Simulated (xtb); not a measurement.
# C3H8BGa (SMILES B[C](=C)[GaH][CH3]) at GFN2-xTB

Aim: the solvation energy at fixed shape (GBSA, methanol) of C3H8BGa at GFN2-xTB, from 2 runs. 

Program for the calculation: xtb 6.7.1 later snapshot.

4 further runs of the same task are left out: 2 that didn't finish, 2 set aside as unsound or not needed.

### 1 Starting point

C3H8BGa has 13 atoms, charge 0, and is taken as a singlet. SMILES: `B[C](=C)[GaH][CH3]`. At this shape a bond of the SMILES string is far longer than usual.

Bond lengths: B1–C2 1.502 Å, C2–C3 1.325 Å, C2–Ga4 2.078 Å, Ga4–C5 2.046 Å, B1–H6 1.175 Å, B1–H7 1.175 Å, C3–H8 1.094 Å, Ga4–H10 1.613 Å, C5–H11 1.094 Å, C5–H12 1.095 Å, C5–H13 1.094 Å. Some angles: B1–C2–C3 143.5°, B1–C2–Ga4 107.2°, C3–C2–Ga4 109.3°, C2–Ga4–C5 130.6°, C2–B1–H6 119.6°, C2–B1–H7 119.6°, C2–C3–H8 121.7°, C2–Ga4–H10 106.7°, C5–Ga4–H10 122.6°, Ga4–C5–H11 111.3°. A long bond or contact: C3–H9 1.623 Å.

### 2 Energy and forces at GFN2-xTB

Contents of in.coord:

```
$coord angs
    -0.8992190    -0.1862290     1.2715880  B
     0.2255610    -0.6334690     0.3818780  C
     1.1768510    -1.5449790     0.2436580  C
     0.3039810     0.6890910    -1.2194320  Ga
    -0.7961490     2.3674110    -1.6160020  C
    -0.7087490     0.6551110     2.0691980  H
    -1.9892390    -0.5736490     1.0675180  H
     1.8531910    -1.5450890    -0.6165820  H
     1.4183200    -2.7300800     1.3265500  H
     1.4813010     0.1711610    -2.1924320  H
    -0.2725790     3.2717310    -1.2917420  H
    -1.7462090     2.3213210    -1.0732720  H
    -1.0129390     2.4780410    -2.6824620  H
$end
```

Started as:

```
$ xtb in.coord --norestart --json --uhf 0 --grad --gfn 2 -P 1 > out.txt 2> xtb.err
```

Standard output:

```text
* xtb version 6.7.1
[...]
          :  # basis functions                  34          :
[...]
          :  # electrons                        26          :
[...]
          :  Hamiltonian                  GFN2-xTB          :
[...]
          :  net charge                          0          :
          :  unpaired electrons                  0          :
[...]
   *** convergence criteria satisfied after 14 iterations ***
[...]
         ::                     SUMMARY                     ::
         :::::::::::::::::::::::::::::::::::::::::::::::::::::
         :: total energy             -12.774289678931 Eh    ::
         :: gradient norm              0.094543036114 Eh/a0 ::
         :: HOMO-LUMO gap              3.262687066150 eV    ::
         ::.................................................::
         :: SCC energy               -12.943882207553 Eh    ::
         :: -> isotropic ES            0.032343712827 Eh    ::
         :: -> anisotropic ES          0.004163691606 Eh    ::
         :: -> anisotropic XC          0.007479661424 Eh    ::
         :: -> dispersion             -0.007689326082 Eh    ::
         :: repulsion energy           0.169592528622 Eh    ::
         :: add. restraining           0.000000000000 Eh    ::
         :: total charge              -0.000000000000 e     ::
         :::::::::::::::::::::::::::::::::::::::::::::::::::::
[...]
        13        2.0000           -0.3702351             -10.0746 (HOMO)
        14                         -0.2503335              -6.8119 (LUMO)
[...]
     #   Z          covCN         q      C6AA      α(0)
     1   5          2.831     0.222    17.942     7.075
     2   6          2.728    -0.102    30.544     9.048
     3   6          2.050    -0.033    31.847     9.115
     4  31          2.706     0.122   215.641    32.931
     5   6          3.623    -0.171    24.336     7.110
     6   1          0.937    -0.084     5.022     3.504
     7   1          0.937    -0.085     5.048     3.513
     8   1          0.924     0.081     1.964     2.192
     9   1          0.067    -0.069    11.435     6.182
    10   1          0.883    -0.098     5.528     3.680
    11   1          0.924     0.070     2.088     2.260
    12   1          0.924     0.073     2.056     2.242
    13   1          0.924     0.074     2.047     2.237
[...]
     #   Z sym  total        # sym  WBO       # sym  WBO       # sym  WBO
 ---------------------------------------------------------------------------
     1   5      3.287 --     2      1.148     7      0.946     6      0.945
                             4      0.122
     2   6      3.953 --     3      1.937     1      1.148     4      0.664
     3   6      3.960 --     2      1.937     8      0.909     9      0.864
                             4      0.169
     4  31      2.938 --     5      0.919    10      0.747     2      0.664
                             3      0.169     1      0.122
     5   6      3.940 --    13      0.928    11      0.927    12      0.923
                             4      0.919    10      0.117
     6   1      0.993 --     1      0.945
     7   1      0.993 --     1      0.946
     8   1      0.992 --     3      0.909
     9   1      0.965 --     3      0.864
[...]
molecular dipole:
                 x           y           z       tot (Debye)
 q only:       -0.329       0.706      -0.366
   full:       -0.416       0.798      -0.349       2.453
molecular quadrupole (traceless):
[...]
          | TOTAL ENERGY              -12.774289678931 Eh   |
          | GRADIENT NORM               0.094543036114 Eh/α |
          | HOMO-LUMO GAP               3.262687066150 eV   |
           -------------------------------------------------
[...]
```

Standard error:

```text
normal termination of xtb
```

It took 0.034 s on 1 thread of Arm Neoverse N1, shared host.

### 3 Energy and forces at GFN2-xTB (GBSA methanol)

Contents of input.inp:

```
$chrg 0
$spin 0
$end
```

Contents of coord:

```
$coord angs
    -0.8992190    -0.1862290     1.2715880  B
     0.2255610    -0.6334690     0.3818780  C
     1.1768510    -1.5449790     0.2436580  C
     0.3039810     0.6890910    -1.2194320  Ga
    -0.7961490     2.3674110    -1.6160020  C
    -0.7087490     0.6551110     2.0691980  H
    -1.9892390    -0.5736490     1.0675180  H
     1.8531910    -1.5450890    -0.6165820  H
     1.4183200    -2.7300800     1.3265500  H
     1.4813010     0.1711610    -2.1924320  H
    -0.2725790     3.2717310    -1.2917420  H
    -1.7462090     2.3213210    -1.0732720  H
    -1.0129390     2.4780410    -2.6824620  H
$end
```

Started as:

```
$ xtb coord --gfn2 --input input.inp --norestart --json --grad --gbsa methanol | tee coord.out
```

Standard output, cut to the lines that bear on the results:

```text
* xtb version 6.7.1
[...]
      * Solvation model:               GBSA
        Solvent                        methanol
[...]
        Solvent mass                       3.2040E+01 g/mol
[...]
          :  # basis functions                  34          :
[...]
          :  # electrons                        26          :
[...]
          :  Hamiltonian                  GFN2-xTB          :
[...]
          :  net charge                          0          :
          :  unpaired electrons                  0          :
[...]
   *** convergence criteria satisfied after 14 iterations ***
[...]
         ::                     SUMMARY                     ::
         :::::::::::::::::::::::::::::::::::::::::::::::::::::
         :: total energy             -12.785836537554 Eh    ::
         :: w/o Gsasa/hb/shift       -12.775501919530 Eh    ::
         :: gradient norm              0.087125032588 Eh/a0 ::
         :: HOMO-LUMO gap              3.342135989551 eV    ::
         ::.................................................::
         :: SCC energy               -12.955429066177 Eh    ::
         :: -> isotropic ES            0.038462519592 Eh    ::
         :: -> anisotropic ES          0.001287930252 Eh    ::
         :: -> anisotropic XC          0.007283524399 Eh    ::
         :: -> dispersion             -0.007998806663 Eh    ::
         :: -> Gsolv                  -0.014728171868 Eh    ::
         ::    -> Gelec               -0.004393553844 Eh    ::
         ::    -> Gsasa               -0.010920686262 Eh    ::
         ::    -> Ghb                 -0.002770861285 Eh    ::
         ::    -> Gshift               0.003356929523 Eh    ::
[...]
        13        2.0000           -0.3780357             -10.2869 (HOMO)
        14                         -0.2552144              -6.9447 (LUMO)
[...]
molecular dipole:
                 x           y           z       tot (Debye)
 q only:       -0.690       1.544      -0.836
   full:       -0.670       1.366      -0.660       4.215
molecular quadrupole (traceless):
[...]
          | TOTAL ENERGY              -12.785836537554 Eh   |
          | GRADIENT NORM               0.087125032588 Eh/α |
          | HOMO-LUMO GAP               3.342135989551 eV   |
           -------------------------------------------------
[...]
```

Standard error:

```text
normal termination of xtb
```

Run time: 0.034 s. Hardware: 1 thread of Arm Neoverse N1, shared host.

### 4 Summary of results

Level: GFN2-xTB.

| quantity | value |
| --- | --- |
| gas phase: total energy | -12.77429 Eh |
| gas phase: dipole moment | 2.45 D |
| gas phase: HOMO energy | -10.07 eV |
| gas phase: LUMO energy | -6.81 eV |
| gas phase: HOMO–LUMO gap | 3.26 eV |
| gas phase: dispersion energy | -20.19 kJ/mol |
| gas phase: largest force on an atom | 3.976 eV/Å |
| gas phase: mean polarisability (D4 model) | 91.1 bohr³ |
| GBSA, methanol: total energy | -12.78584 Eh |
| GBSA, methanol: dipole moment | 4.21 D |
| GBSA, methanol: HOMO energy | -10.29 eV |
| GBSA, methanol: LUMO energy | -6.94 eV |
| GBSA, methanol: HOMO–LUMO gap | 3.34 eV |
| GBSA, methanol: dispersion energy | -21.00 kJ/mol |
| GBSA, methanol: solvent term in the energy | -38.7 kJ/mol |
| GBSA, methanol: largest force on an atom | 3.681 eV/Å |
| GBSA, methanol: mean polarisability (D4 model) | 93.0 bohr³ |
| energy change from gas to solvent at fixed shape | -0.314 eV |

In words: The solvent model (GBSA, methanol) lowers the energy by 0.31 eV (−7.2 kcal/mol) at the same shape. Mulliken charges (GBSA, methanol) run from -0.19 on C5 to +0.23 on B1.
